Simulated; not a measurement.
# Ca5Si2S2: from a guess to a relaxed structure

Where does this trial cell of Ca5Si2S2 go when cell and atoms are let free?

Program: an electronic-structure code. Level of theory: DFT PBE, scalar-relativistic, plane waves, PAW. These are calculated values, not measurements.

## (1) The starting structure

It takes space group P-6m2 (No. 187, hexagonal). The conventional cell has a = 5.789 Å, b = 5.789 Å, c = 8.283 Å, α = 90.00°, β = 90.00°, γ = 120.00°. Around Ca (site symmetry -6m2) lie 2 S at 2.97 Å and 3 Ca at 3.34 Å. Ca (site symmetry mm2) has 1 Si at 1.83 Å and 2 S at 1.91 Å in its first shell of neighbours. Ca (site symmetry -6m2) is surrounded by 3 Ca at 3.34 Å. Around Si (site symmetry -6m2) lie 6 Ca at 2.90 Å. Si (site symmetry -6m2) has 3 Ca at 1.83 Å in its first shell of neighbours. Around S (site symmetry 3m) lie 3 Ca at 1.91 Å.

Coordinates:

```
Ca Si S
1.0
     5.78889    0.00000    0.00000
    -2.89444    5.01332    0.00000
     0.00000    0.00000    8.28252
Ca Si S
5 2 2
Direct
  0.00000 0.00000 0.50000
  0.84945 0.15055 0.00000
  0.84945 0.69891 0.00000
  0.30109 0.15055 0.00000
  0.33333 0.66667 0.50000
  0.33333 0.66667 0.00000
  0.66667 0.33333 0.00000
  0.00000 0.00000 0.85865
  0.00000 0.00000 0.14135
```

The cell is invented: random cell by space group and Wyckoff sites (P-6m2, No. 187). The dimensions are guesses.

## (2) The guess as it stands, on a coarse mesh

input.yaml

```yaml
crystal:
  lattice:
    - [5.78888836, 0.0, 0.0]
    - [-2.89444418, 5.01332438, 0.0]
    - [0.0, 0.0, 8.28251763]
  atoms:
    - { symbol: Ca, position: [0.0, 0.0, 0.5] }
    - { symbol: Ca, position: [0.84945382, 0.15054618, 0.0] }
    - { symbol: Ca, position: [0.84945382, 0.69890764, 0.0] }
    - { symbol: Ca, position: [0.30109236, 0.15054618, 0.0] }
    - { symbol: Ca, position: [0.33333333, 0.66666667, 0.5] }
    - { symbol: Si, position: [0.33333333, 0.66666667, 0.0] }
    - { symbol: Si, position: [0.66666667, 0.33333333, 0.0] }
    - { symbol: S, position: [0.0, 0.0, 0.85865056] }
    - { symbol: S, position: [0.0, 0.0, 0.14134944] }
basis:
  ecutwfc: 420
kpoints:
  mp_grid: { grid: [3, 3, 2] }
hamiltonian:
  xc: pbe
scf:
  occupations: { method: gaussian, width: 0.1 }
  lower_state_search: "off"
output:
  forces: true
  stress: true
  eigenvalues: true
```

Command:

```
$ dft run input.yaml --threads 1 --pin off --max-ram 2560MiB --backend cpu --events-out ev --progress --plain --runs-dir out
```

Standard output, cut to the lines that bear on the results:

```text
[...]
SCF converged after 11 iterations
Free energy (F): -12123.922611 eV
[...]
E sigma→0 (E₀):  -12123.890521 eV
Entropy (-TS):   -0.064179 eV (-7.131 meV/atom)
Fermi energy:    6.220702 eV
[...]
--- Forces (eV/Å), atoms counted from 1 ---
  atom   1  Ca     0.00000000     0.00000000     0.00000000
  atom   2  Ca    -6.28871903     3.63079363     0.00000000
  atom   3  Ca     0.00000000    -7.26158725     0.00000000
  atom   4  Ca     6.28871903     3.63079363     0.00000000
  atom   5  Ca     0.00000000    -0.00000000     0.00000000
  atom   6  Si     0.00000000     0.00000000     0.00000000
  atom   7  Si     0.00000000    -0.00000000     0.00000000
  atom   8  S      0.00000000     0.00000000   -24.69559658
[...]
--- Stress (GPa, compression-positive) ---
       62.066984       0.000000       0.000000
        0.000000      62.066984       0.000000
        0.000000       0.000000      32.791200
  P = ⅓ Tr σ = 52.3084 GPa (523.084 kbar)
--- Band table (eV; the first three rows and the last of 6) ---
[...]
```

Run time: 13 s. Hardware: 1 thread of Intel Xeon at 2.50GHz (Skylake/Cascade Lake), shared host; peak memory 0.42 GiB.

The probe gives pressure 52.3 GPa, largest force 24.70 eV/Å, gap on this mesh none (metal). A cheap, loose relaxation comes first.

## (3) Coarse relaxation

input.yaml, as its differences from that of step 2:

```diff
@@ -28 +28,6 @@
   eigenvalues: true
+relax:
+  adjacent_minimum: "off"
+  f_tol: 0.04
+  max_steps: 70
+  cell: { stress_tol: 0.4 }
```

Command:

```
$ dft run input.yaml --threads 1 --pin off --max-ram 2560MiB --backend cpu --events-out ev --progress --plain --runs-dir out
```

Standard output:

```text
Warning: RAYON_NUM_THREADS=1 ignored (pool sized by the plan → 1); use --threads N
Engine: dft, x86_64-unknown-linux-gnu
Pseudopotentials: kind: paw
Pseudopotential: Ca, paw, valence charge 10, recommended cutoff 420 eV (normal), Ca.paw
Pseudopotential: Si, paw, valence charge 4, recommended cutoff 420 eV (normal), Si.paw
Pseudopotential: S, paw, valence charge 6, recommended cutoff 420 eV (normal), S.paw
Functional definition: PBE
  parameter kappa = 0.804
  parameter beta = 0.06672455060314922
  exchange = pbe_x(kappa = kappa, mu = beta*pi^2/3)
  correlation = pbe_c(beta = beta)
Crystal: 9 atoms, lattice volume = 240.372 Å³
Basis set: ecut = 420 eV, 4707 PW (Γ), exchange–correlation on 80×80×120 points (8 copies of the dense FFT grid, shifted against one another)
Bands: 44, of which v1, the nominal top of the filled ones, is band 35 counted from 1 (34 counted from 0)
Symmetry: 12 space group operations
Space group: P-6m2 (ITA 187), of the structure as read, at distance tolerance 6.2e-5 Å
k-points: 6 of 18 (time reversal used)
Non-local potential: Ca, projectors of the file, l = 0: 3, l = 1: 2, l = 2: 2
Non-local potential: Si, projectors of the file, l = 0: 2, l = 1: 2, l = 2: 2
Non-local potential: S, projectors of the file, l = 0: 2, l = 1: 2, l = 2: 2
PAW form: soft (Blöchl's): semilocal exchange-correlation on the pseudo side does not see the compensation charge
PAW one-centre angular grid: Ca, 110 points (default); XC on 64 Gauss nodes
PAW one-centre angular grid: Si, 110 points (default); XC on 64 Gauss nodes
PAW one-centre angular grid: S, 110 points (default); XC on 64 Gauss nodes
Initial density: superposition of atomic densities (neutral atoms: chi_scale 0, normalization atom), corrected by the library's trained network
Initial wavefunctions: pseudopotential atomic-orbital guess
Functional: x = pbe(κ = 0.804, μ = 0.2195149727645171), c = pbe(β = 0.06672455060314922)
SCF iter   1: F=—  HF=-12124.306818 eV  |F-HF|=—  |Δ(HF+E_count)|=         —  Δρ=1.64e-2  dr2=1.89e0  ethr=1.77e-3  ⟨swp⟩=10.2  Hψ=1519  notcnv=0
preconditioner: auto → LDOS  [metal: Δε(μ)=0.058 eV  Ē_g=5.193 eV  σ=0.100 eV  W_gap=0.31  n_scr=40 (ndim 8)  ℏωp=13.1 eV  f_vac=0.060  D(μ)=11.46/eV (n_scr^D=108)  β→1.0]
SCF iter   2: F=—  HF=-12123.940019 eV  |F-HF|=—  |Δ(HF+E_count)|=   3.67e-1  Δρ=8.80e-3  dr2=1.91e-1  ethr=1.77e-3  ⟨swp⟩=2.7  Hψ=514  notcnv=0  defer=9
SCF iter   3: F=—  HF=-12123.955534 eV  |F-HF|=—  |Δ(HF+E_count)|=   1.55e-2  Δρ=5.72e-3  dr2=1.68e-1  ethr=2.73e-4  ⟨swp⟩=2.0  Hψ=488  notcnv=0  defer=9
SCF iter   4: F=—  HF=-12123.922377 eV  |F-HF|=—  |Δ(HF+E_count)|=   3.32e-2  Δρ=1.71e-3  dr2=1.42e-2  ethr=2.40e-4  ⟨swp⟩=2.0  Hψ=445  notcnv=0  defer=9
SCF iter   5: F=—  HF=-12123.922827 eV  |F-HF|=—  |Δ(HF+E_count)|=   4.50e-4  Δρ=7.34e-4  dr2=4.09e-3  ethr=2.04e-5  ⟨swp⟩=2.0  Hψ=365  notcnv=0  defer=9
SCF iter   6: F=—  HF=-12123.922663 eV  |F-HF|=—  |Δ(HF+E_count)|=   1.63e-4  Δρ=2.83e-4  dr2=3.23e-4  ethr=5.84e-6  ⟨swp⟩=2.0  Hψ=322  notcnv=0  defer=9
SCF iter   7: F=—  HF=-12123.922663 eV  |F-HF|=—  |Δ(HF+E_count)|=   7.80e-8  Δρ=9.62e-5  dr2=2.76e-5  ethr=4.61e-7  ⟨swp⟩=2.0  Hψ=396  notcnv=0  defer=9
SCF iter   8: F=—  HF=-12123.922611 eV  |F-HF|=—  |Δ(HF+E_count)|=   5.28e-5  Δρ=3.54e-5  dr2=5.25e-6  ethr=3.94e-8  ⟨swp⟩=2.0  Hψ=334  notcnv=0  defer=9
SCF iter   9: F=—  HF=-12123.922611 eV  |F-HF|=—  |Δ(HF+E_count)|=   3.75e-8  Δρ=9.60e-6  dr2=8.07e-7  ethr=7.50e-9  ⟨swp⟩=2.0  Hψ=436  notcnv=0  defer=9
SCF iter  10: F=—  HF=-12123.922611 eV  |F-HF|=—  |Δ(HF+E_count)|=   2.66e-8  Δρ=4.50e-6  dr2=1.34e-7  ethr=1.15e-9  ⟨swp⟩=2.7  Hψ=360  notcnv=0  defer=9
SCF iter  11: F=-12123.922611 eV  HF=-12123.922611 eV  |F-HF|=1.66e-8  |Δ(HF+E_count)|=   6.36e-9  Δρ=1.94e-6  dr2=2.83e-8  ethr=1.43e-10  ⟨swp⟩=13.2  Hψ=1195  notcnv=0
SCF 1 converged in 11 iterations: F = -12123.922611 eV  dr2 = 2.83e-8
relax step   1: F+E_penalty+E_count = -12123.92261061 eV  Δ(F+E_penalty+E_count) = +0.000e0 eV  max|allowed force component| = 2.470e1 eV/Å  Δτ_max = 0.0000 Å  P = +52.308 GPa  Ω = 240.372 Å³  (11 SCF iters, dr2 threshold 1.00e-7 eV, accepted)
[... from here on, the SCF cycles and remarks between the steps are left out ...]
relax step   2: F+E_penalty+E_count = -12138.21108028 eV  Δ(F+E_penalty+E_count) = -1.429e1 eV  max|allowed force component| = 1.434e1 eV/Å  Δτ_max = 0.1995 Å  P = +34.844 GPa  Ω = 261.445 Å³  energy of the carried Pulay correction = -1.747e-3 eV  (12 SCF iters, dr2 threshold 9.00e-7 eV, accepted)
relax step   3: F+E_penalty+E_count = -12146.82835798 eV  Δ(F+E_penalty+E_count) = -8.617e0 eV  max|allowed force component| = 9.535e0 eV/Å  Δτ_max = 0.1950 Å  P = +23.859 GPa  Ω = 280.280 Å³  energy of the carried Pulay correction = -3.190e-3 eV  (12 SCF iters, dr2 threshold 9.00e-7 eV, accepted)
relax step   4: F+E_penalty+E_count = -12152.43087638 eV  Δ(F+E_penalty+E_count) = -5.603e0 eV  max|allowed force component| = 4.390e0 eV/Å  Δτ_max = 0.1954 Å  P = +15.287 GPa  Ω = 301.562 Å³  energy of the carried Pulay correction = -4.701e-3 eV  (11 SCF iters, dr2 threshold 9.00e-7 eV, accepted)
relax step   5: F+E_penalty+E_count = -12156.08400895 eV  Δ(F+E_penalty+E_count) = -3.653e0 eV  max|allowed force component| = 4.536e-1 eV/Å  Δτ_max = 0.1504 Å  P = +7.501 GPa  Ω = 342.694 Å³  energy of the carried Pulay correction = -7.314e-3 eV  (10 SCF iters, dr2 threshold 9.00e-7 eV, accepted)
relax step   6: F+E_penalty+E_count = -12157.50270885 eV  Δ(F+E_penalty+E_count) = -1.419e0 eV  max|allowed force component| = 1.059e0 eV/Å  Δτ_max = 0.0104 Å  P = +3.763 GPa  Ω = 381.859 Å³  energy of the carried Pulay correction = -9.490e-3 eV  (11 SCF iters, dr2 threshold 9.00e-7 eV, accepted)
relax step   7: F+E_penalty+E_count = -12158.41639860 eV  Δ(F+E_penalty+E_count) = -9.137e-1 eV  max|allowed force component| = 7.576e-1 eV/Å  Δτ_max = 0.0446 Å  P = +2.175 GPa  Ω = 408.603 Å³  energy of the carried Pulay correction = -1.083e-2 eV  (9 SCF iters, dr2 threshold 9.00e-7 eV, accepted)
relax step   8: F+E_penalty+E_count = -12158.93084469 eV  Δ(F+E_penalty+E_count) = -5.144e-1 eV  max|allowed force component| = 1.381e-1 eV/Å  Δτ_max = 0.0706 Å  P = +0.939 GPa  Ω = 428.821 Å³  energy of the carried Pulay correction = -1.178e-2 eV  (9 SCF iters, dr2 threshold 9.00e-7 eV, accepted)
relax step   9: F+E_penalty+E_count = -12158.99418595 eV  Δ(F+E_penalty+E_count) = -6.334e-2 eV  max|allowed force component| = 2.669e-2 eV/Å  Δτ_max = 0.0296 Å  P = -0.031 GPa  Ω = 442.463 Å³  energy of the carried Pulay correction = -1.238e-2 eV  (8 SCF iters, dr2 threshold 9.00e-7 eV, accepted)
relax step  10: F+E_penalty+E_count = -12159.72602883 eV  Δ(F+E_penalty+E_count) = -7.318e-1 eV  max|allowed force component| = 3.422e-2 eV/Å  Δτ_max = 0.0000 Å  P = +1.737 GPa  Ω = 442.463 Å³  stress off target by 2.34e0 GPa  SCF on the basis re-selected at this cell (its energy is not comparable with the rows above)  (9 SCF iters)
relax step  11: F+E_penalty+E_count = -12160.04888402 eV  Δ(F+E_penalty+E_count) = -3.229e-1 eV  max|allowed force component| = 4.160e-2 eV/Å  Δτ_max = 0.0405 Å  P = +0.929 GPa  Ω = 466.530 Å³  energy of the carried Pulay correction = -8.590e-4 eV  (7 SCF iters, dr2 threshold 9.00e-7 eV, accepted)
relax step  12: F+E_penalty+E_count = -12160.17999670 eV  Δ(F+E_penalty+E_count) = -1.311e-1 eV  max|allowed force component| = 1.130e-1 eV/Å  Δτ_max = 0.0308 Å  P = +0.099 GPa  Ω = 495.159 Å³  energy of the carried Pulay correction = -2.374e-3 eV  (8 SCF iters, dr2 threshold 9.00e-7 eV, accepted)
relax step  13: F+E_penalty+E_count = -12160.16635551 eV  Δ(F+E_penalty+E_count) = +1.364e-2 eV  max|allowed force component| = 3.413e-1 eV/Å  Δτ_max = 0.0281 Å  P = -0.025 GPa  Ω = 501.499 Å³  energy of the carried Pulay correction = -2.783e-3 eV  (8 SCF iters, dr2 threshold 7.98e-7 eV, rejected (line search))
relax step  14: F+E_penalty+E_count = -12160.18310077 eV  Δ(F+E_penalty+E_count) = -3.104e-3 eV  max|allowed force component| = 1.345e-2 eV/Å  Δτ_max = 0.0072 Å  P = +0.039 GPa  Ω = 497.820 Å³  energy of the carried Pulay correction = -2.546e-3 eV  (10 SCF iters, accepted)
relax step  15: F+E_penalty+E_count = -12160.18617855 eV  Δ(F+E_penalty+E_count) = -3.078e-3 eV  max|allowed force component| = 1.345e-2 eV/Å  Δτ_max = 0.0000 Å  P = +0.040 GPa  Ω = 497.820 Å³  stress off target by 5.37e-2 GPa  SCF on the basis re-selected at this cell (its energy is not comparable with the rows above)  (5 SCF iters)
basis re-selected at this cell: Δ(F+E_penalty+E_count) = -3.078e-3 eV, ΔP = +0.001 GPa vs the last step (what re-selecting the basis moved, of the pressure what is left beyond the Pulay correction that the steps carried, after the strain that the cell walked since its last selection, with what the two solves' SCF thresholds leave and, on support functions, any second-order correction that the steps lacked; it is no measure of the basis error at this ecutwfc). The dense FFT grid was sized anew with the basis: this SCF ran on 60×60×60 points, the steps before it on 54×54×60, so part of this shift can come from that change (see relax.cell in the input reference). This SCF's stress stands 5.37e-2 GPa from its target on what of the cell is left free (relax.cell.stress_tol is 4.00e-1 GPa) and its largest allowed force component is 1.34e-2 eV/Å (relax.f_tol is 4.00e-2 eV/Å): within both
SCF converged after 5 iterations
Free energy (F): -12160.186179 eV
Harris-Foulkes:  -12160.186179 eV  (|F-HF|=6.97e-10)
Internal energy: -12160.154499 eV  (E = F + TS)
E sigma→0 (E₀):  -12160.170339 eV
Entropy (-TS):   -0.031680 eV (-3.520 meV/atom)
Fermi energy:    1.619663 eV
--- Per-component energies (eV) ---
  E_band       = -1118.788038
  E_kinetic    = 1669.151179
  E_local      = -7008.562899  (includes V_loc(G=0)·N_el)
  E_nonlocal   = 427.392875
  E_hartree    = 2620.225409
  E_xc         = -981.511443
  E_vxc        = -1111.347578  (∫ρ·V_xc dr)
  E_paw        = -6516.219187  (= ΣΔE_a)
  E_vpaw       = -335.872958  (= ΣTr[D̂ρ^β])
  E_aug_tail   = -0.000012  (compensation charges beyond the density's cutoff)
  E_ewald      = -2370.630422
  E_smearing   = -0.031680  (= −TS)
  E_closure    = -0.000000  (closes the sum)
  Σ components = -12160.186179   (vs F -12160.186179, Δ=0.00e0)
--- Forces (eV/Å), atoms counted from 1 ---
  atom   1  Ca     0.00000000     0.00000000     0.00000000
  atom   2  Ca    -0.00087128     0.00050303     0.00000000
  atom   3  Ca     0.00000000    -0.00100607     0.00000000
  atom   4  Ca     0.00087128     0.00050303     0.00000000
  atom   5  Ca     0.00000000    -0.00000000     0.00000000
  atom   6  Si     0.00000000     0.00000000     0.00000000
  atom   7  Si     0.00000000     0.00000000     0.00000000
  atom   8  S      0.00000000     0.00000000    -0.01344557
  atom   9  S      0.00000000     0.00000000     0.01344557
  max |Σ_I F_I| component: 8.10e-17 eV/Å
--- Stress (GPa, compression-positive) ---
        0.053665       0.000000       0.000000
        0.000000       0.053665       0.000000
        0.000000       0.000000       0.012602
  P = ⅓ Tr σ = 0.0400 GPa (0.400 kbar)
--- Band table (eV; the first three rows and the last of 6) ---
  k-point 0: bands = ["-42.3593", "-40.7719", "-39.6443", "-39.6316", "-39.6316", "-23.3058", "-23.3058", "-23.2119", "-21.8844", "-21.8844", "-21.6910", "-20.7614", "-20.7393", "-20.7393", "-20.7133", "-20.6851", "-20.6768", "-20.6768", "-20.5825", "-20.5825", "-11.1318", "-10.6841", "-4.7033", "-4.3631", "-2.8641", "-1.7324", "-1.7324", "-1.5079", "-1.5079", "-0.8253", "0.6231", "0.8216", "0.8216", "1.1601", "1.8833", "1.8910", "1.8910", "2.5851", "2.5851", "2.8454", "2.8454", "2.9380", "3.0663", "3.0663"]
[... 3 lines left out ...]
--- Relaxed structure (13 steps of the walk, 12 accepted, 2 SCFs on fresh bases) ---
  F+E_penalty+E_count = -12160.18617855 eV   max|allowed force component| = 1.345e-2 eV/Å   (the final SCF, on the basis selected at the relaxed cell)
  cell:  # Å, volume = 497.8197 Å³
    - [8.243974195651164, 0.0, 0.0]
    - [-4.121987097825582, 7.139491081577293, 0.0]
    - [0.0, 0.0, 8.45801015532854]
  atoms:
    - { symbol: Ca, position: [-1.2126423452096467e-17, -2.5680383559083145e-17, 0.5] }
    - { symbol: Ca, position: [0.854949224596714, 0.145050775403286, 4.6543107179914784e-20] }
    - { symbol: Ca, position: [0.8549492245967139, 0.7098984491934276, 4.6543107179914784e-20] }
    - { symbol: Ca, position: [0.29010155080657196, 0.145050775403286, 4.6543107179914784e-20] }
    - { symbol: Ca, position: [0.33333333333333326, 0.6666666666666665, 0.5] }
    - { symbol: Si, position: [0.33333333333333326, 0.6666666666666665, 4.6543107179914784e-20] }
    - { symbol: Si, position: [0.6666666666666666, 0.33333333333333326, 4.6543107179914784e-20] }
    - { symbol: S, position: [-1.2126423452096471e-17, -2.5680383559083154e-17, 0.7966388927537889] }
    - { symbol: S, position: [-1.2126423452096471e-17, -2.5680383559083154e-17, 0.20336110724621084] }
```

Run time: 4.6 min. Hardware: 1 thread of Intel Xeon at 2.50GHz (Skylake/Cascade Lake), shared host; peak memory 0.62 GiB.

Relaxation path:

| step | E - E(step 1) (eV/cell) | largest force component (eV/Å) | pressure (GPa) | volume (Å³) |
| --- | --- | --- | --- | --- |
| 1 | 0.0000 | 24.6956 | 52.31 | 240.37 |
| 2 | -14.2885 | 14.3400 | 34.84 | 261.44 |
| 3 | -22.9057 | 9.5345 | 23.86 | 280.28 |
| 4 | -28.5083 | 4.3902 | 15.29 | 301.56 |
| 5 | -32.1614 | 0.4536 | 7.50 | 342.69 |
| 6 | -33.5801 | 1.0589 | 3.76 | 381.86 |
| 7 | -34.4938 | 0.7576 | 2.18 | 408.60 |
| 8 | -35.0082 | 0.1381 | 0.94 | 428.82 |
| 9 | -35.0716 | 0.0267 | -0.03 | 442.46 |
| 10 | -35.8034 | 0.0342 | 1.74 | 442.46 |
| 11 | -36.1263 | 0.0416 | 0.93 | 466.53 |
| 12 | -36.2574 | 0.1130 | 0.10 | 495.16 |
| 13 | -36.2437 | 0.3413 | -0.02 | 501.50 |
| 14 | -36.2605 | 0.0135 | 0.04 | 497.82 |
| 15 | -36.2636 | 0.0134 | 0.04 | 497.82 |

Step 1 is the start. Steps 10, 15 each repeat the geometry before them on a plane-wave basis chosen anew, so the energy can jump there without any move. Step 13 was tried and not accepted.

|  | before | after | change |
| --- | --- | --- | --- |
| a (Å) | 5.789 | 8.244 | +42.4 % |
| b (Å) | 5.789 | 8.244 | +42.4 % |
| c (Å) | 8.283 | 8.458 | +2.1 % |
| volume (Å³/atom) | 26.71 | 55.31 | +107.1 % |
| shortest distance (Å) | 1.833 | 2.509 | +36.9 % |
| space group (0.01 Å) | P-6m2 | P-6m2 | same |

Forces and stress were held to the start's 12 operations: a distortion of lower symmetry was not tested.

## (4) Full relaxation

The end of the coarse run is made exact in the group found at a tolerance of 0.06 Å and reduced to its primitive cell.

input.yaml

```yaml
crystal:
  lattice:
    - [8.2439741957, 0.0, 0.0]
    - [-4.1219870978, 7.1394910816, 0.0]
    - [0.0, 0.0, 8.4580101553]
  atoms:
    - { symbol: Ca, position: [0.0, 0.0, 0.5] }
    - { symbol: Ca, position: [0.8549492246, 0.1450507754, 0.0] }
    - { symbol: Ca, position: [0.8549492246, 0.7098984492, 0.0] }
    - { symbol: Ca, position: [0.2901015508, 0.1450507754, 0.0] }
    - { symbol: Ca, position: [0.3333333333, 0.6666666667, 0.5] }
    - { symbol: Si, position: [0.3333333333, 0.6666666667, 0.0] }
    - { symbol: Si, position: [0.6666666667, 0.3333333333, 0.0] }
    - { symbol: S, position: [0.0, 0.0, 0.7966388928] }
    - { symbol: S, position: [0.0, 0.0, 0.2033611072] }
basis:
  ecutwfc: 420
kpoints:
  mp_grid: { grid: [6, 6, 6] }
hamiltonian:
  xc: pbe
scf:
  occupations: { method: gaussian, width: 0.1 }
output:
  forces: true
  stress: true
  eigenvalues: true
relax:
  adjacent_minimum: "off"
  f_tol: 0.01
  max_steps: 80
  cell: { stress_tol: 0.05 }
```

Command:

```
$ dft run input.yaml --threads 1 --pin off --max-ram 2560MiB --backend cpu --events-out ev --progress --plain --runs-dir out
```

Standard output, cut to the lines that bear on the results:

```text
Warning: RAYON_NUM_THREADS=1 ignored (pool sized by the plan → 1); use --threads N
[...]
[... 5 set-up lines as earlier in the session ...]
[...]
Crystal: 9 atoms, lattice volume = 497.820 Å³
Basis set: ecut = 420 eV, 9719 PW (Γ), exchange–correlation on 120×120×120 points (8 copies of the dense FFT grid, shifted against one another)
Bands: 44, of which v1, the nominal top of the filled ones, is band 35 counted from 1 (34 counted from 0)
[... 1 set-up line as earlier in the session ...]
Space group: P-6m2 (ITA 187), of the structure as read, at distance tolerance 7.9e-5 Å
k-points: 28 of 216 (time reversal used)
[...]
  cell:  # Å, volume = 497.7141 Å³
    - [8.247420161449623, -2.887967428102294e-11, 3.362956762114875e-31]
    - [-4.123710080699802, 7.142475375513771, -8.313908476427386e-20]
    - [1.3702297788510785e-34, -9.849318602672742e-20, 8.449151836398487]
  atoms:
    - { symbol: Ca, position: [2.880290364204257e-17, -9.249158807585109e-17, 0.49999999999999994] }
    - { symbol: Ca, position: [0.8546461211262618, 0.14535387887373824, 4.734225564475757e-21] }
    - { symbol: Ca, position: [0.8546461211262618, 0.7092922422525233, -9.468451128894107e-21] }
    - { symbol: Ca, position: [0.29070775774747676, 0.1453538788737382, 4.7342255644183406e-21] }
    - { symbol: Ca, position: [0.3333333333333334, 0.6666666666666667, 0.49999999999999994] }
    - { symbol: Si, position: [0.3333333333333334, 0.6666666666666667, 1.504632769052528e-35] }
    - { symbol: Si, position: [0.666666666666667, 0.33333333333333326, -3.573502826499754e-35] }
    - { symbol: S, position: [2.8806253171155385e-17, -9.248488901762541e-17, 0.7969444931352094] }
    - { symbol: S, position: [2.879955411292976e-17, -9.249828713407675e-17, 0.20305550686479046] }
```

Run time: 7.9 min. Hardware: 1 thread of Intel Xeon at 2.50GHz (Skylake/Cascade Lake), shared host; peak memory 0.88 GiB.

Relaxation path:

| step | energy from step 1 (eV/cell) | largest force component (eV/Å) | pressure (GPa) | volume (Å³) |
| --- | --- | --- | --- | --- |
| 1 | 0.0000 | 0.0346 | 0.00 | 497.82 |
| 2 | 0.0000 | 0.0517 | 0.00 | 497.57 |
| 3 | -0.0003 | 0.0053 | 0.00 | 497.71 |
| 4 | -0.0003 | 0.0053 | 0.00 | 497.71 |

Step 1 is the start. Step 4 repeats the geometry before it on a plane-wave basis chosen anew for that cell, so its energy need not be comparable with the rows above. Step 2 was tried and not accepted.

|  | before | after | change |
| --- | --- | --- | --- |
| a (Å) | 8.244 | 8.247 | 0.0 % |
| b (Å) | 8.244 | 8.247 | 0.0 % |
| c (Å) | 8.458 | 8.449 | -0.1 % |
| volume (Å³/atom) | 55.31 | 55.30 | 0.0 % |
| shortest distance (Å) | 2.509 | 2.509 | 0.0 % |
| space group (0.01 Å) | P-6m2 | P-6m2 | same |

The run keeps the 12 symmetry operations of the start, so it could not have lowered the symmetry.

[end of part 1 of 2]
